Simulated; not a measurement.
# Sn5C: what a guessed cell relaxes into, part 2 of 2

Where does this trial cell of Sn5C go when cell and atoms are let free?

DFT PBE, scalar-relativistic, plane waves, PAW.

### Step 4. Final relaxation

The end of the coarse run is made exact in the group found at a tolerance of 0.06 Å and reduced to its primitive cell.

File input.yaml:

```yaml
crystal:
  lattice:
    - [0.0, 4.334796143, 4.334796143]
    - [4.334796143, 0.0, 4.334796143]
    - [4.334796143, 4.334796143, 0.0]
  atoms:
    - { symbol: Sn, position: [0.25, 0.25, 0.25] }
    - { symbol: Sn, position: [0.6255958904, 0.6255958904, 0.6255958904] }
    - { symbol: Sn, position: [0.1232123287, 0.6255958904, 0.6255958904] }
    - { symbol: Sn, position: [0.6255958904, 0.6255958904, 0.1232123287] }
    - { symbol: Sn, position: [0.6255958904, 0.1232123287, 0.6255958904] }
    - { symbol: C, position: [0.0, 0.0, 0.0] }
basis:
  ecutwfc: 420
kpoints:
  mp_grid: { grid: [8, 8, 8] }
hamiltonian:
  xc: pbe
scf:
  occupations: { method: gaussian, width: 0.1 }
output:
  forces: true
  stress: true
  eigenvalues: true
relax:
  adjacent_minimum: "off"
  f_tol: 0.01
  max_steps: 80
  cell: { stress_tol: 0.05 }
```

Run with:

```console
$ dft run input.yaml --threads 1 --pin off --max-ram 2560MiB --backend cpu --events-out ev --progress --plain --runs-dir out
```

The log of the run:

```text
Warning: RAYON_NUM_THREADS=1 ignored (pool sized by the plan → 1); use --threads N
Engine: dft, aarch64-unknown-linux-gnu
Pseudopotentials: kind: paw
Pseudopotential: Sn, paw, valence charge 14, recommended cutoff 420 eV (normal), Sn.paw
Pseudopotential: C, paw, valence charge 4, recommended cutoff 420 eV (normal), C.paw
Functional definition: PBE
  parameter kappa = 0.804
  parameter beta = 0.06672455060314922
  exchange = pbe_x(kappa = kappa, mu = beta*pi^2/3)
  correlation = pbe_c(beta = beta)
Crystal: 6 atoms, lattice volume = 162.906 Å³
Basis set: ecut = 420 eV, 3143 PW (Γ), exchange–correlation on 90×90×90 points (8 copies of the dense FFT grid, shifted against one another)
Bands: 45, of which v1, the nominal top of the filled ones, is band 37 counted from 1 (36 counted from 0)
Symmetry: 24 space group operations
Space group: F-43m (ITA 216), of the structure as read, at distance tolerance 5.5e-5 Å
k-points: 29 of 512 (time reversal used)
Non-local potential: Sn, projectors of the file, l = 0: 2, l = 1: 2, l = 2: 2, l = 3: 2
Non-local potential: C, projectors of the file, l = 0: 2, l = 1: 2, l = 2: 1
PAW form: soft (Blöchl's): semilocal exchange-correlation on the pseudo side does not see the compensation charge
PAW one-centre angular grid: Sn, 590 points (default); XC on 64 Gauss nodes
PAW one-centre angular grid: C, 110 points (default); XC on 64 Gauss nodes
Initial density: superposition of atomic densities (neutral atoms: chi_scale 0, normalization atom), corrected by the library's trained network
Initial wavefunctions: pseudopotential atomic-orbital guess
Functional: x = pbe(κ = 0.804, μ = 0.2195149727645171), c = pbe(β = 0.06672455060314922)
SCF iter   1: F=—  HF=-30364.462325 eV  |F-HF|=—  |Δ(HF+E_count)|=         —  Δρ=2.67e-3  dr2=2.18e-2  ethr=1.77e-3  ⟨swp⟩=6.9  Hψ=5256  notcnv=0
preconditioner: auto → Kerker (q_TF=auto, 2.392 Å⁻¹)  [metal: Δε(μ)=0.015 eV  Ē_g=17.921 eV  σ=0.100 eV  W_gap=0.09  n_scr=26 (ndim 8)  ℏωp=25.0 eV  f_vac=0.000  D(μ)=5.09/eV (n_scr^D=26)]
SCF iter   2: F=—  HF=-30364.458378 eV  |F-HF|=—  |Δ(HF+E_count)|=   3.95e-3  Δρ=1.44e-3  dr2=5.37e-3  ethr=2.95e-5  ⟨swp⟩=1.9  Hψ=1796  notcnv=0
SCF iter   3: F=—  HF=-30364.458104 eV  |F-HF|=—  |Δ(HF+E_count)|=   2.74e-4  Δρ=4.16e-4  dr2=3.76e-4  ethr=7.26e-6  ⟨swp⟩=2.7  Hψ=2131  notcnv=0
SCF iter   4: F=—  HF=-30364.458008 eV  |F-HF|=—  |Δ(HF+E_count)|=   9.60e-5  Δρ=1.82e-4  dr2=1.19e-4  ethr=5.08e-7  ⟨swp⟩=2.6  Hψ=2343  notcnv=0
SCF iter   5: F=—  HF=-30364.457996 eV  |F-HF|=—  |Δ(HF+E_count)|=   1.23e-5  Δρ=7.50e-5  dr2=6.25e-6  ethr=1.61e-7  ⟨swp⟩=3.0  Hψ=2483  notcnv=0
SCF iter   6: F=—  HF=-30364.458008 eV  |F-HF|=—  |Δ(HF+E_count)|=   1.19e-5  Δρ=1.62e-5  dr2=5.34e-7  ethr=8.44e-9  ⟨swp⟩=2.0  Hψ=2329  notcnv=0
SCF iter   7: F=-30364.458008 eV  HF=-30364.458008 eV  |F-HF|=1.37e-8  |Δ(HF+E_count)|=   6.06e-9  Δρ=3.49e-6  dr2=2.12e-8  ethr=1.35e-10  ⟨swp⟩=9.5  Hψ=6185  notcnv=0
SCF 1 converged in 7 iterations: F = -30364.458008 eV  dr2 = 2.12e-8
relax step   1: F+E_penalty+E_count = -30364.45800757 eV  Δ(F+E_penalty+E_count) = +0.000e0 eV  max|allowed force component| = 3.460e-2 eV/Å  Δτ_max = 0.0000 Å  P = -0.195 GPa  Ω = 162.906 Å³  (7 SCF iters, dr2 threshold 1.00e-7 eV, accepted)
Crystal: 6 atoms, lattice volume = 161.957 Å³
Initial density: handed on by an earlier stage of this run
Initial wavefunctions: those handed on with the density
iter 1 solved again at ethr=3.42e-7 eV; its pass at ethr=3.10e-3 eV (dr2=2.53e-4 eV) is discarded
SCF iter   1: F=—  HF=-30364.458462 eV  |F-HF|=—  |Δ(HF+E_count)|=         —  Δρ=2.74e-4  dr2=1.92e-4  ethr=3.42e-7  ⟨swp⟩=3.0  Hψ=6640  notcnv=0
preconditioner: auto → Kerker (q_TF=auto, 2.394 Å⁻¹)  [metal: Δε(μ)=0.017 eV  Ē_g=17.934 eV  σ=0.100 eV  W_gap=0.10  n_scr=26 (ndim 8)  ℏωp=25.1 eV  f_vac=0.000  D(μ)=5.00/eV (n_scr^D=26)]
SCF iter   2: F=—  HF=-30364.458431 eV  |F-HF|=—  |Δ(HF+E_count)|=   3.12e-5  Δρ=1.58e-4  dr2=7.09e-5  ethr=2.59e-7  ⟨swp⟩=2.0  Hψ=2347  notcnv=0
SCF iter   3: F=—  HF=-30364.458465 eV  |F-HF|=—  |Δ(HF+E_count)|=   3.40e-5  Δρ=3.81e-5  dr2=6.11e-6  ethr=9.59e-8  ⟨swp⟩=2.0  Hψ=1509  notcnv=0
SCF iter   4: F=—  HF=-30364.458464 eV  |F-HF|=—  |Δ(HF+E_count)|=   8.99e-7  Δρ=9.22e-6  dr2=1.13e-7  ethr=8.26e-9  ⟨swp⟩=2.5  Hψ=2164  notcnv=0
iter 5 did not close the SCF: its close was put off for the readings that it lacked (scf_convergence_deferred on its scf_iter line)
SCF iter   5: F=-30364.458464 eV  HF=-30364.458464 eV  |F-HF|=2.70e-9  |Δ(HF+E_count)|=   5.88e-9  Δρ=2.16e-6  dr2=1.14e-8  ethr=1.53e-10  ⟨swp⟩=2.1  Hψ=2210  notcnv=0
SCF iter   6: F=-30364.458464 eV  HF=-30364.458464 eV  |F-HF|=5.31e-10  |Δ(HF+E_count)|=  9.46e-11  Δρ=7.47e-7  dr2=1.22e-9  ethr=1.54e-11  ⟨swp⟩=2.2  Hψ=4162  notcnv=0
SCF 2 converged in 6 iterations: F = -30364.458464 eV  dr2 = 1.22e-9
relax step   2: F+E_penalty+E_count = -30364.45846410 eV  Δ(F+E_penalty+E_count) = -4.565e-4 eV  max|allowed force component| = 4.398e-2 eV/Å  Δτ_max = 0.0075 Å  P = +0.072 GPa  Ω = 161.957 Å³  energy of the carried Pulay correction = +3.085e-4 eV  (6 SCF iters, dr2 threshold 9.54e-8 eV, accepted)
Crystal: 6 atoms, lattice volume = 162.223 Å³
iter 1 solved again at ethr=6.40e-8 eV; its pass at ethr=3.10e-3 eV (dr2=4.73e-5 eV) is discarded
SCF iter   1: F=—  HF=-30364.459075 eV  |F-HF|=—  |Δ(HF+E_count)|=         —  Δρ=1.46e-4  dr2=5.41e-5  ethr=6.40e-8  ⟨swp⟩=3.0  Hψ=6470  notcnv=0
preconditioner: auto → Kerker (q_TF=auto, 2.394 Å⁻¹)  [metal: Δε(μ)=0.016 eV  Ē_g=17.930 eV  σ=0.100 eV  W_gap=0.09  n_scr=26 (ndim 8)  ℏωp=25.1 eV  f_vac=0.000  D(μ)=5.03/eV (n_scr^D=26)]
SCF iter   2: F=—  HF=-30364.459068 eV  |F-HF|=—  |Δ(HF+E_count)|=   6.58e-6  Δρ=8.32e-5  dr2=1.94e-5  ethr=6.40e-8  ⟨swp⟩=2.1  Hψ=2360  notcnv=0
SCF iter   3: F=—  HF=-30364.459066 eV  |F-HF|=—  |Δ(HF+E_count)|=   2.57e-6  Δρ=2.05e-5  dr2=1.76e-6  ethr=2.62e-8  ⟨swp⟩=2.0  Hψ=1530  notcnv=0
iter 4 did not close the SCF: its close was put off for the readings that it lacked (scf_convergence_deferred on its scf_iter line)
SCF iter   4: F=-30364.459066 eV  HF=-30364.459066 eV  |F-HF|=2.57e-9  |Δ(HF+E_count)|=   2.44e-7  Δρ=4.65e-6  dr2=2.57e-8  ethr=2.37e-9  ⟨swp⟩=2.4  Hψ=2097  notcnv=0
iter 5 did not close the SCF: its close was put off for the readings that it lacked (scf_convergence_deferred on its scf_iter line)
SCF iter   5: F=-30364.459066 eV  HF=-30364.459066 eV  |F-HF|=2.62e-10  |Δ(HF+E_count)|=   2.77e-9  Δρ=1.00e-6  dr2=2.48e-9  ethr=3.47e-11  ⟨swp⟩=2.0  Hψ=2344  notcnv=0
SCF iter   6: F=-30364.459066 eV  HF=-30364.459066 eV  |F-HF|=5.09e-11  |Δ(HF+E_count)|=  2.36e-10  Δρ=3.12e-7  dr2=2.08e-10  ethr=3.35e-12  ⟨swp⟩=2.0  Hψ=3188  notcnv=0
SCF 3 converged in 6 iterations: F = -30364.459066 eV  dr2 = 2.08e-10
relax step   3: F+E_penalty+E_count = -30364.45906560 eV  Δ(F+E_penalty+E_count) = -6.015e-4 eV  max|allowed force component| = 1.544e-4 eV/Å  Δτ_max = 0.0042 Å  P = -0.007 GPa  Ω = 162.223 Å³  energy of the carried Pulay correction = +2.218e-4 eV  (6 SCF iters, dr2 threshold 1.21e-7 eV, accepted)
Initial wavefunctions: pseudopotential atomic-orbital guess (no wavefunctions were taken with the density)
iter 1 solved again at ethr=2.25e-7 eV; its pass at ethr=3.10e-3 eV (dr2=1.66e-4 eV) is discarded
SCF iter   1: F=—  HF=-30364.458789 eV  |F-HF|=—  |Δ(HF+E_count)|=         —  Δρ=6.82e-6  dr2=3.89e-8  ethr=2.25e-7  ⟨swp⟩=3.2  Hψ=8313  notcnv=0
eigensolver tolerance schedule: the retry pair's looser diagonalisation over-reported the residual by 4280.38 of it (diagonalisation noise at 0.45 of the residual, at the tolerance the schedule requests for it); recorded, not acted on — ethr = c·dr2/N_el stays at c = 1.0e-1
SCF iter   2: F=—  HF=-30364.458821 eV  |F-HF|=—  |Δ(HF+E_count)|=   3.27e-5  Δρ=3.61e-6  dr2=9.16e-9  ethr=5.25e-11  ⟨swp⟩=3.9  Hψ=3311  notcnv=0
SCF iter   3: F=—  HF=-30364.458821 eV  |F-HF|=—  |Δ(HF+E_count)|=   1.22e-8  Δρ=1.02e-6  dr2=1.79e-9  ethr=1.24e-11  ⟨swp⟩=2.0  Hψ=2392  notcnv=0
SCF iter   4: F=—  HF=-30364.458821 eV  |F-HF|=—  |Δ(HF+E_count)|=  7.71e-10  Δρ=4.74e-7  dr2=3.38e-10  ethr=2.42e-12  ⟨swp⟩=2.1  Hψ=1975  notcnv=0
iter 5 did not close the SCF: its close was put off for the readings that it lacked (scf_convergence_deferred on its scf_iter line)
SCF iter   5: F=-30364.458821 eV  HF=-30364.458821 eV  |F-HF|=7.28e-12  |Δ(HF+E_count)|=    0.00e0  Δρ=4.38e-8  dr2=6.28e-12  ethr=1.00e-12  ⟨swp⟩=2.8  Hψ=2418  notcnv=0
SCF iter   6: F=-30364.458821 eV  HF=-30364.458821 eV  |F-HF|=3.64e-12  |Δ(HF+E_count)|=    0.00e0  Δρ=3.12e-8  dr2=1.60e-12  ethr=1.00e-12  ⟨swp⟩=3.7  Hψ=4213  notcnv=0
SCF 4 converged in 6 iterations: F = -30364.458821 eV  dr2 = 1.60e-12
relax step   4: F+E_penalty+E_count = -30364.45882141 eV  Δ(F+E_penalty+E_count) = +2.442e-4 eV  max|allowed force component| = 1.488e-4 eV/Å  Δτ_max = 0.0000 Å  P = -0.008 GPa  Ω = 162.223 Å³  stress off target by 8.11e-3 GPa  SCF on the basis re-selected at this cell (its energy is not comparable with the rows above)  (6 SCF iters)
basis re-selected at this cell: Δ(F+E_penalty+E_count) = +2.442e-4 eV, ΔP = -0.001 GPa vs the last step (what re-selecting the basis moved, of the pressure what is left beyond the Pulay correction that the steps carried, after the strain that the cell walked since its last selection, with what the two solves' SCF thresholds leave and, on support functions, any second-order correction that the steps lacked; it is no measure of the basis error at this ecutwfc). This SCF's stress stands 8.11e-3 GPa from its target on what of the cell is left free (relax.cell.stress_tol is 5.00e-2 GPa) and its largest allowed force component is 1.49e-4 eV/Å (relax.f_tol is 1.00e-2 eV/Å): within both
SCF converged after 6 iterations
Free energy (F): -30364.458821 eV
Harris-Foulkes:  -30364.458821 eV  (|F-HF|=3.64e-12)
Internal energy: -30364.433657 eV  (E = F + TS)
E sigma→0 (E₀):  -30364.446239 eV
Entropy (-TS):   -0.025165 eV (-4.194 meV/atom)
Fermi energy:    8.926781 eV
--- Per-component energies (eV) ---
  E_band       = -528.340385
  E_kinetic    = 1001.042571
  E_local      = -5091.383630  (includes V_loc(G=0)·N_el)
  E_nonlocal   = -134.851341
  E_hartree    = 2998.499186
  E_xc         = -1956.737985
  E_vxc        = -533.162236  (∫ρ·V_xc dr)
  E_paw        = -20770.509576  (= ΣΔE_a)
  E_vpaw       = -1766.984059  (= ΣTr[D̂ρ^β])
  E_aug_tail   = -0.000001  (compensation charges beyond the density's cutoff)
  E_ewald      = -6410.492879
  E_smearing   = -0.025165  (= −TS)
  E_closure    = 0.000000  (closes the sum)
  Σ components = -30364.458821   (vs F -30364.458821, Δ=0.00e0)
--- Forces (eV/Å), atoms counted from 1 ---
  atom   1  Sn    -0.00000000     0.00000000     0.00000000
  atom   2  Sn     0.00014881     0.00014881     0.00014881
  atom   3  Sn     0.00014881    -0.00014881    -0.00014881
  atom   4  Sn    -0.00014881    -0.00014881     0.00014881
  atom   5  Sn    -0.00014881     0.00014881    -0.00014881
  atom   6  C      0.00000000     0.00000000    -0.00000000
  max |Σ_I F_I| component: 2.08e-17 eV/Å
--- Stress (GPa, compression-positive) ---
       -0.008109      -0.000000      -0.000000
       -0.000000      -0.008109       0.000000
       -0.000000       0.000000      -0.008109
  P = ⅓ Tr σ = -0.0081 GPa (-0.081 kbar)
--- Band table (eV; the first three rows and the last of 29) ---
  k-point 0: bands = ["-12.9220", "-12.8186", "-12.8186", "-12.8186", "-12.8149", "-12.8149", "-12.7753", "-12.7753", "-12.7685", "-12.7685", "-12.7685", "-12.6465", "-12.6465", "-12.6465", "-12.5534", "-12.5534", "-12.5534", "-12.5379", "-12.5379", "-12.5069", "-12.5069", "-12.5069", "-12.4094", "-12.4094", "-12.4094", "-2.1378", "0.8467", "2.8533", "3.7438", "3.7438", "3.7438", "3.9809", "5.6358", "5.6358", "5.6358", "7.8981", "7.8981", "8.0736", "8.0736", "8.0736", "11.2647", "11.2647", "11.2647", "14.8653", "14.8653"]
  k-point 1: bands = ["-12.9120", "-12.8154", "-12.8154", "-12.8151", "-12.8046", "-12.8046", "-12.7754", "-12.7754", "-12.7694", "-12.7677", "-12.7677", "-12.6456", "-12.6426", "-12.6426", "-12.5557", "-12.5557", "-12.5535", "-12.5401", "-12.5401", "-12.5203", "-12.5081", "-12.5081", "-12.4226", "-12.4226", "-12.4094", "-2.0517", "0.8068", "2.4240", "3.1844", "3.6522", "3.6522", "4.5753", "5.7929", "5.7929", "6.2570", "7.3929", "7.3929", "8.3250", "8.7870", "8.7870", "10.8494", "11.2622", "11.2622", "14.1998", "14.1998"]
  k-point 2: bands = ["-12.8883", "-12.8116", "-12.8116", "-12.8019", "-12.7850", "-12.7850", "-12.7742", "-12.7742", "-12.7708", "-12.7524", "-12.7524", "-12.6435", "-12.6319", "-12.6319", "-12.5649", "-12.5649", "-12.5577", "-12.5536", "-12.5441", "-12.5441", "-12.5144", "-12.5144", "-12.4561", "-12.4561", "-12.4094", "-1.7977", "0.6300", "1.6004", "2.8761", "3.4782", "3.4782", "5.1020", "5.9646", "5.9646", "7.3299", "7.3299", "7.6257", "8.9255", "9.5682", "9.5682", "10.0469", "11.1718", "11.1718", "13.1897", "13.1897"]
  k-point 28: bands = ["-12.7956", "-12.7868", "-12.7814", "-12.7794", "-12.7772", "-12.7762", "-12.7731", "-12.7620", "-12.7580", "-12.6659", "-12.6634", "-12.6529", "-12.6410", "-12.6077", "-12.6067", "-12.6041", "-12.5998", "-12.5728", "-12.5712", "-12.5499", "-12.5486", "-12.5187", "-12.5183", "-12.4978", "-12.4966", "-0.2550", "-0.2061", "0.2646", "1.1790", "2.9323", "3.8478", "6.0011", "6.2711", "8.1463", "8.6441", "9.0113", "9.0150", "9.0282", "9.1792", "9.5874", "10.3449", "10.9887", "11.3813", "12.4829", "12.7902"]
--- Relaxed structure (3 steps of the walk, 3 accepted, 1 SCFs on fresh bases) ---
  F+E_penalty+E_count = -30364.45882141 eV   max|allowed force component| = 1.488e-4 eV/Å   (the final SCF, on the basis selected at the relaxed cell)
  cell:  # Å, volume = 162.2233 Å³
    - [2.515839941242198e-34, 4.3287354133813665, 4.3287354133813665]
    - [4.3287354133813665, 2.8502237309009707e-33, 4.3287354133813665]
    - [4.3287354133813665, 4.3287354133813665, 4.127251346645427e-33]
  atoms:
    - { symbol: Sn, position: [0.24999999999999994, 0.24999999999999994, 0.24999999999999994] }
    - { symbol: Sn, position: [0.6253724826507245, 0.6253724826507245, 0.6253724826507245] }
    - { symbol: Sn, position: [0.12388255204782639, 0.6253724826507245, 0.6253724826507245] }
    - { symbol: Sn, position: [0.6253724826507245, 0.6253724826507245, 0.12388255204782639] }
    - { symbol: Sn, position: [0.6253724826507245, 0.12388255204782639, 0.6253724826507245] }
    - { symbol: C, position: [-2.2559742390008357e-17, -2.2493044771529476e-17, -2.2576416794628062e-17] }
```

Run time: 90 s. Hardware: 1 thread of Arm Neoverse V1, shared host; peak memory 0.47 GiB.

Relaxation path:

| step | E - E(step 1) (eV/cell) | largest force component (eV/Å) | pressure (GPa) | volume (Å³) |
| --- | --- | --- | --- | --- |
| 1 | 0.0000 | 0.0346 | -0.20 | 162.91 |
| 2 | -0.0005 | 0.0440 | 0.07 | 161.96 |
| 3 | -0.0011 | 0.0002 | -0.01 | 162.22 |
| 4 | -0.0008 | 0.0001 | -0.01 | 162.22 |

Step 1 is the start. Step 4 repeats the geometry before it on a plane-wave basis chosen anew for that cell, so its energy need not be comparable with the rows above.

Lengths and angles in the start's conventional setting:

|  | before | after | change |
| --- | --- | --- | --- |
| a (Å) | 8.670 | 8.657 | -0.1 % |
| b (Å) | 8.670 | 8.657 | -0.1 % |
| c (Å) | 8.670 | 8.657 | -0.1 % |
| volume (Å³/atom) | 27.15 | 27.04 | -0.4 % |
| shortest distance (Å) | 3.051 | 3.052 | 0.0 % |
| space group (0.01 Å) | F-43m | F-43m | same |

Forces and stress were held to the start's 24 operations: a distortion of lower symmetry was not tested.

### Step 5. What came out

This closing draws on all 2 parts. Changes of volume or cell count from the first structure of part 1.

```
                              quantity                                                                      value
symmetry at the end (tolerance 0.05 Å)                                                space group F-43m (No. 216)
                     conventional cell  a = 8.657 Å, b = 8.657 Å, c = 8.657 Å, α = 90.00°, β = 90.00°, γ = 90.00°
                                volume                                                              27.04 Å³/atom
     energy over the elements, grey Sn                                                              +1.26 eV/atom
                       gap on the mesh                                                               none (metal)
```

In words: The space group F-43m (No. 216) is kept, and the volume per atom grows by 8.7 % from the first guess. The formation energy is positive, so the separate elements lie lower. No finished test with a distortion of lower symmetry is shown, so the end may be a saddle point.
